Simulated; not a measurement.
# K3V: one candidate structure, part 2 of 2

Aim: relax K3V from this start, BiF3 (D0_3) type (Fm-3m, No. 225), and see where it ends.

DFT PBE, scalar-relativistic, plane waves, PAW.

**4. Full relaxation**

Contents of input.yaml:

```yaml
crystal:
  lattice:
    - [0.0, 4.5550919836, 4.5550919836]
    - [4.5550919836, 0.0, 4.5550919836]
    - [4.5550919836, 4.5550919836, 0.0]
  atoms:
    - { symbol: K, position: [0.5, 0.5, 0.5] }
    - { symbol: K, position: [0.25, 0.25, 0.25] }
    - { symbol: K, position: [0.75, 0.75, 0.75] }
    - { symbol: V, position: [0.0, 0.0, 0.0], spin: 4.22 }
basis:
  ecutwfc: 420
kpoints:
  mp_grid: { grid: [10, 10, 10] }
hamiltonian:
  xc: pbe
scf:
  occupations: { method: gaussian, width: 0.1 }
output:
  forces: true
  stress: true
  eigenvalues: true
  populations: true
magnetization:
  spin_polarized: true
relax:
  adjacent_minimum: "off"
  f_tol: 0.01
  max_steps: 80
  cell: { stress_tol: 0.05 }
```

Command:

```sh
$ dft run input.yaml --threads 1 --pin off --max-ram 2560MiB --backend cpu --events-out ev --progress --plain --runs-dir out
```

The program printed:

```text
Warning: where an SCF of this run starts from atoms to list the orders of its open shells, V (site 3, from 0) starts with 3.00 μB on its 3d shell, in the place of the 4.22 μB that the deck gives it: its open shells can hold no more by Hund's first rule. To start from spheres of the given moment, type scf.initial_density.shell_occupations: []
Warning: RAYON_NUM_THREADS=1 ignored (pool sized by the plan → 1); use --threads N
Engine: dft, aarch64-unknown-linux-gnu
Pseudopotentials: kind: paw
Pseudopotential: K, paw, valence charge 9, recommended cutoff 420 eV (normal), K.paw
Pseudopotential: V, paw, valence charge 13, recommended cutoff 420 eV (normal), V.paw
Functional definition: PBE
  parameter kappa = 0.804
  parameter beta = 0.06672455060314922
  exchange = pbe_x(kappa = kappa, mu = beta*pi^2/3)
  correlation = pbe_c(beta = beta)
Crystal: 4 atoms, lattice volume = 189.026 Å³
Basis set: ecut = 420 eV, 3695 PW (Γ), exchange–correlation on 90×90×90 points (8 copies of the dense FFT grid, shifted against one another)
Bands: 27, of which v1, the nominal top of the filled ones, is band 20 counted from 1 (19 counted from 0)
Symmetry: 48 space group operations
Space group: Fm-3m (ITA 225), of the structure as read, at distance tolerance 5.7e-5 Å
Magnetic group: BNS 225.116 (UNI 1618), of the structure as read, at distance tolerance 5.7e-5 Å
k-points: 47 of 1000
Non-local potential: K, projectors of the file, l = 0: 3, l = 1: 2, l = 2: 2
Non-local potential: V, projectors of the file, l = 0: 3, l = 1: 2, l = 2: 3, l = 3: 1
PAW form: soft (Blöchl's): semilocal exchange-correlation on the pseudo side does not see the compensation charge
PAW one-centre angular grid: K, 110 points (default); XC on 64 Gauss nodes
PAW one-centre angular grid: V, 590 points (default); XC on 64 Gauss nodes
Initial density: superposition of atomic densities (chi_scale 0.1, normalization cell, long waves kept (reshape's long-wave potential 0.00 eV rms))
Starting moments: Σ|m| = 4.22 μB on 1 of 4 sites
Initial wavefunctions: pseudopotential atomic-orbital guess
Functional: x = pbe(κ = 0.804, μ = 0.2195149727645171), c = pbe(β = 0.06672455060314922)
iter 1 solved again at ethr=6.90e-4 eV; its pass at ethr=3.10e-3 eV (dr2=2.76e-1 eV) is discarded
SCF iter   1: F=—  HF=-7521.729291 eV  |F-HF|=—  |Δ(HF+E_count)|=         —  Δρ=6.76e-3 (↑5.25e-3 ↓6.76e-3)  dr2=2.80e-1  dr2_m=2.33e-2  M=3.839 μB ∫|m|=3.839 μB  β_m=0.30  ethr=6.90e-4  ⟨swp⟩=1.0  Hψ=13955  notcnv=0
Mixer restart at iter 1: flushing history
preconditioner: auto → Kerker (q_TF=auto, 2.106 Å⁻¹)  [metal: Δε(μ)=0.005 eV  Ē_g=2.231 eV  σ=0.100 eV  W_gap=0.03  n_scr=26 (ndim 8)  ℏωp=7.6 eV  f_vac=0.000  D(μ)=13.36/eV (n_scr^D=136)]
spin=Collinear: Kerker preconditioning applied to the charge; magnetization (m = ρ↑ − ρ↓) channel mixes plain (no charge-response kernel on spin).
SCF iter   2: F=—  HF=-7521.710030 eV  |F-HF|=—  |Δ(HF+E_count)|=         —  Δρ=1.06e-2 (↑1.06e-2 ↓5.48e-3)  dr2=1.02e-1  dr2_m=9.65e-2  M=4.177 μB ∫|m|=4.177 μB  β_m=0.30  ethr=6.90e-4  ⟨swp⟩=2.2  Hψ=3435  notcnv=0  defer=1
Mixer restart at iter 2: flushing history
SCF iter   3: F=—  HF=-7521.897328 eV  |F-HF|=—  |Δ(HF+E_count)|=   1.87e-1  Δρ=9.18e-3 (↑9.18e-3 ↓4.06e-3)  dr2=1.14e-1  dr2_m=6.74e-2  M=4.331 μB ∫|m|=4.331 μB  β_m=0.65  ethr=2.55e-4  ⟨swp⟩=2.1  Hψ=3875  notcnv=0  defer=10
SCF iter   4: F=—  HF=-7522.232409 eV  |F-HF|=—  |Δ(HF+E_count)|=   3.35e-1  Δρ=2.35e-3 (↑2.35e-3 ↓1.30e-3)  dr2=3.57e-2  dr2_m=3.11e-3  M=4.673 μB ∫|m|=4.673 μB  β_m=0.73  ethr=2.55e-4  ⟨swp⟩=2.9  Hψ=5572  notcnv=0  defer=26
SCF iter   5: F=—  HF=-7522.230283 eV  |F-HF|=—  |Δ(HF+E_count)|=   2.13e-3  Δρ=4.84e-3 (↑4.84e-3 ↓8.21e-4)  dr2=1.00e-1  dr2_m=1.01e-2  M=4.774 μB ∫|m|=4.774 μB  β_m=0.67  ethr=8.92e-5  ⟨swp⟩=2.0  Hψ=5455  notcnv=0  defer=60  recentre
SCF iter   6: F=—  HF=-7522.240758 eV  |F-HF|=—  |Δ(HF+E_count)|=   1.05e-2  Δρ=7.25e-4 (↑7.25e-4 ↓4.23e-4)  dr2=4.72e-3  dr2_m=3.89e-4  M=4.802 μB ∫|m|=4.802 μB  β_m=0.81  ethr=8.92e-5  ⟨swp⟩=2.0  Hψ=3534  notcnv=0  defer=70
SCF iter   7: F=—  HF=-7522.242389 eV  |F-HF|=—  |Δ(HF+E_count)|=   1.63e-3  Δρ=3.80e-4 (↑3.80e-4 ↓1.10e-4)  dr2=6.30e-4  dr2_m=4.77e-5  M=4.867 μB ∫|m|=4.867 μB  β_m=0.91  ethr=1.18e-5  ⟨swp⟩=2.0  Hψ=3293  notcnv=0  defer=75
SCF iter   8: F=—  HF=-7522.242380 eV  |F-HF|=—  |Δ(HF+E_count)|=   9.34e-6  Δρ=1.14e-4 (↑1.14e-4 ↓4.68e-5)  dr2=7.62e-5  dr2_m=5.26e-6  M=4.886 μB ∫|m|=4.886 μB  β_m=0.95  ethr=1.58e-6  ⟨swp⟩=2.0  Hψ=2992  notcnv=0  defer=77
SCF iter   9: F=—  HF=-7522.242376 eV  |F-HF|=—  |Δ(HF+E_count)|=   3.96e-6  Δρ=5.78e-5 (↑5.78e-5 ↓2.00e-5)  dr2=1.47e-5  dr2_m=1.73e-6  M=4.884 μB ∫|m|=4.884 μB  β_m=0.98  ethr=1.90e-7  ⟨swp⟩=2.0  Hψ=2936  notcnv=0  defer=75
SCF iter  10: F=—  HF=-7522.242380 eV  |F-HF|=—  |Δ(HF+E_count)|=   4.41e-6  Δρ=1.72e-5 (↑1.72e-5 ↓7.31e-6)  dr2=1.82e-6  dr2_m=1.40e-7  M=4.881 μB ∫|m|=4.881 μB  β_m=0.99  ethr=3.68e-8  ⟨swp⟩=2.0  Hψ=2940  notcnv=0  defer=75
SCF iter  11: F=—  HF=-7522.242381 eV  |F-HF|=—  |Δ(HF+E_count)|=   2.36e-7  Δρ=6.03e-6 (↑6.03e-6 ↓1.69e-6)  dr2=1.78e-7  dr2_m=1.38e-8  M=4.880 μB ∫|m|=4.880 μB  β_m=0.99  ethr=4.55e-9  ⟨swp⟩=2.0  Hψ=2945  notcnv=0  defer=75
SCF iter  12: F=—  HF=-7522.242381 eV  |F-HF|=—  |Δ(HF+E_count)|=   9.52e-9  Δρ=9.61e-7 (↑9.61e-7 ↓5.69e-7)  dr2=4.42e-9  dr2_m=5.24e-10  M=4.880 μB ∫|m|=4.880 μB  β_m=1.00  ethr=4.46e-10  ⟨swp⟩=2.0  Hψ=2936  notcnv=0  defer=75
SCF iter  13: F=-7522.242381 eV  HF=-7522.242381 eV  |F-HF|=5.09e-10  |Δ(HF+E_count)|=   6.37e-9  Δρ=3.61e-7 (↑3.61e-7 ↓1.95e-7)  dr2=3.91e-10  dr2_m=7.79e-11  M=4.880 μB ∫|m|=4.880 μB  ethr=1.10e-11  ⟨swp⟩=4.4  Hψ=8512  notcnv=0
SCF 1 converged in 13 iterations: F = -7522.242381 eV  dr2 = 3.91e-10
relax step   1: F+E_penalty+E_count = -7522.24238062 eV  Δ(F+E_penalty+E_count) = +0.000e0 eV  max|allowed force component| = 1.735e-18 eV/Å  Δτ_max = 0.0000 Å  P = +0.262 GPa  Ω = 189.026 Å³  (13 SCF iters, dr2 threshold 1.00e-7 eV, accepted)
[... 15 lines left out ...]
relax step   2: F+E_penalty+E_count = -7522.24449459 eV  Δ(F+E_penalty+E_count) = -2.114e-3 eV  max|allowed force component| = 4.163e-17 eV/Å  Δτ_max = 0.0000 Å  P = +0.202 GPa  Ω = 190.526 Å³  energy of the carried Pulay correction = -5.476e-5 eV  (6 SCF iters, dr2 threshold 1.71e-7 eV, accepted)
[... 14 lines left out ...]
relax step   3: F+E_penalty+E_count = -7522.24770856 eV  Δ(F+E_penalty+E_count) = -3.214e-3 eV  max|allowed force component| = 3.267e-17 eV/Å  Δτ_max = 0.0000 Å  P = +0.009 GPa  Ω = 195.785 Å³  energy of the carried Pulay correction = -2.434e-4 eV  (7 SCF iters, dr2 threshold 1.02e-7 eV, accepted)
[... 14 lines left out ...]
relax step   4: F+E_penalty+E_count = -7522.24794470 eV  Δ(F+E_penalty+E_count) = -2.361e-4 eV  max|allowed force component| = 3.354e-17 eV/Å  Δτ_max = 0.0000 Å  P = +0.009 GPa  Ω = 195.785 Å³  stress off target by 9.14e-3 GPa  SCF on the basis re-selected at this cell (its energy is not comparable with the rows above)  (9 SCF iters)
basis re-selected at this cell: Δ(F+E_penalty+E_count) = -2.361e-4 eV, ΔP = -0.000 GPa vs the last step (what re-selecting the basis moved, of the pressure what is left beyond the Pulay correction that the steps carried, after the strain that the cell walked since its last selection, with what the two solves' SCF thresholds leave and, on support functions, any second-order correction that the steps lacked; it is no measure of the basis error at this ecutwfc). This SCF's stress stands 9.14e-3 GPa from its target on what of the cell is left free (relax.cell.stress_tol is 5.00e-2 GPa) and its largest allowed force component is 3.35e-17 eV/Å (relax.f_tol is 1.00e-2 eV/Å): within both
SCF converged after 9 iterations
Magnetization: 4.8570 μB (22.4285 up, 17.5715 down)
Absolute magnetization: 4.8570 μB (∫|ρ↑−ρ↓|, with the PAW one-centre terms)
Spin contamination: 0.0357 ħ² per cell (⟨S²⟩ above its minimum at these occupations)
Per-site moments (μB) at R_I (Å): [(0.05624246622232934, 1.646408052757906), (0.0906145389292749, 1.6464080527579068), (0.09061453892927462, 1.646408052757906), (3.8422382708193075, 1.6464080527579066)]
Free energy (F): -7522.247945 eV
Harris-Foulkes:  -7522.247945 eV  (|F-HF|=4.55e-12)
Internal energy: -7522.204244 eV  (E = F + TS)
E sigma→0 (E₀):  -7522.226094 eV
Entropy (-TS):   -0.043701 eV (-10.925 meV/atom)
Fermi energy:    3.302509 eV
--- Per-component energies (eV) ---
  E_band       = -682.540324
  E_kinetic    = 1090.548845
  E_local      = -3797.091920  (includes V_loc(G=0)·N_el)
  E_nonlocal   = 4.033635
  E_hartree    = 1482.057665
  E_xc         = -528.378015
  E_vxc        = -649.969789  (∫ρ·V_xc dr)
  E_paw        = -3464.719500  (= ΣΔE_a)
  E_vpaw       = -294.176634  (= ΣTr[D̂ρ^β])
  E_aug_tail   = 0.000261  (compensation charges beyond the density's cutoff)
  E_ewald      = -2308.655215
  E_smearing   = -0.043701  (= −TS)
  E_closure    = -0.000000  (closes the sum)
  Σ components = -7522.247945   (vs F -7522.247945, Δ=0.00e0)
--- Forces (eV/Å), atoms counted from 1 ---
  atom   1  K      0.00000000    -0.00000000    -0.00000000
  atom   2  K      0.00000000     0.00000000     0.00000000
  atom   3  K     -0.00000000    -0.00000000    -0.00000000
  atom   4  V     -0.00000000     0.00000000     0.00000000
  max |Σ_I F_I| component: 4.63e-18 eV/Å
--- Stress (GPa, compression-positive) ---
        0.009139       0.000000       0.000000
        0.000000       0.009139       0.000000
        0.000000      -0.000000       0.009139
  P = ⅓ Tr σ = 0.0091 GPa (0.091 kbar)
--- Band table (eV; the first three rows and the last of 94) ---
  k-point 0 ↑: bands = ["-61.0272", "-34.9462", "-34.9462", "-34.9462", "-28.6877", "-28.2539", "-28.2491", "-12.1891", "-12.1891", "-12.1891", "-11.7721", "-11.7721", "-11.7721", "-11.7255", "-11.7255", "-11.7255", "0.1706", "3.0637", "3.0637", "3.1343", "3.1343", "3.1343", "4.4490", "4.4490", "4.4490", "5.8165", "5.9176"]
[... 3 lines left out ...]
--- Relaxed structure (3 steps of the walk, 3 accepted, 1 SCFs on fresh bases) ---
  F+E_penalty+E_count = -7522.24794470 eV   max|allowed force component| = 3.354e-17 eV/Å   (the final SCF, on the basis selected at the relaxed cell)
  cell:  # Å, volume = 195.7847 Å³
    - [1.6094210257028805e-33, 4.60874730887634, 4.60874730887634]
    - [4.60874730887634, 1.7352130227649905e-33, 4.60874730887634]
    - [4.60874730887634, 4.60874730887634, 2.8136007444145335e-33]
  atoms:
    - { symbol: K, position: [0.5, 0.5, 0.5] }
    - { symbol: K, position: [0.25, 0.25, 0.25] }
    - { symbol: K, position: [0.7499999999999999, 0.7499999999999999, 0.7499999999999999] }
    - { symbol: V, position: [-9.303981086272548e-36, -3.645894363540835e-35, 9.129187358764196e-35] }
--- Löwdin populations: 4 sites ---
  site symbol       q [e]    m [muB]
     0      K      8.7656     0.1055
     1      K      8.8432     0.1394
     2      K      8.8432     0.1394
     3      V     13.2119     4.2377
  spilling = 0.008403 (of n_electrons = 40.000000)
```

Wall time 2 min (1 thread of Arm Neoverse V1, shared host); peak memory 0.68 GiB.

The steps of the relaxation:

| step | E - E(step 1) (eV/cell) | largest force component (eV/Å) | pressure (GPa) | volume (Å³) |
| --- | --- | --- | --- | --- |
| 1 | 0.0000 | 0.0000 | 0.26 | 189.03 |
| 2 | -0.0021 | 0.0000 | 0.20 | 190.53 |
| 3 | -0.0053 | 0.0000 | 0.01 | 195.78 |
| 4 | -0.0056 | 0.0000 | 0.01 | 195.78 |

Step 1 is the start. Step 4 repeats the geometry before it on a plane-wave basis chosen anew for that cell, so its energy need not be comparable with the rows above.

Lengths and angles in the start's conventional setting:

|  | before | after | change |
| --- | --- | --- | --- |
| a (Å) | 9.110 | 9.217 | +1.2 % |
| b (Å) | 9.110 | 9.217 | +1.2 % |
| c (Å) | 9.110 | 9.217 | +1.2 % |
| volume (Å³/atom) | 47.26 | 48.95 | +3.6 % |
| shortest distance (Å) | 3.945 | 3.991 | +1.2 % |
| space group (0.01 Å) | Fm-3m | Fm-3m | same |

The run keeps the 48 symmetry operations of the start, so it could not have lowered the symmetry.

By site:

```
atom  moment in the atom's sphere (μB)  Löwdin electrons
  K1                              0.06              8.77
  K2                              0.09              8.84
  K3                              0.09              8.84
  V4                              3.84             13.21
```

The Löwdin counts miss 0.34 of the 40 electrons, which the atomic orbitals do not span, so they are no charges.

**5. Results**

The summary covers parts 1 to 2. Changes of volume or cell count from the first structure of part 1.

Formation energies count from the elements, computed with the same settings in runs not shown here.

```
                          quantity                                                                      value
               cell (conventional)  a = 9.217 Å, b = 9.217 Å, c = 9.217 Å, α = 90.00°, β = 90.00°, γ = 90.00°
                       space group                                                            Fm-3m (No. 225)
                            volume                                                              48.95 Å³/atom
                   gap on the mesh                                                               none (metal)
formation energy from the elements                                                             +0.884 eV/atom
                    largest moment                                                                    3.84 μB
```

What this shows: The space group stayed Fm-3m, and from the first guess the volume went from 35.08 to 48.95 Å³/atom. The formation energy of +0.88 eV/atom is positive, so the elements lie lower than this structure; another structure of the compound can lie lower.
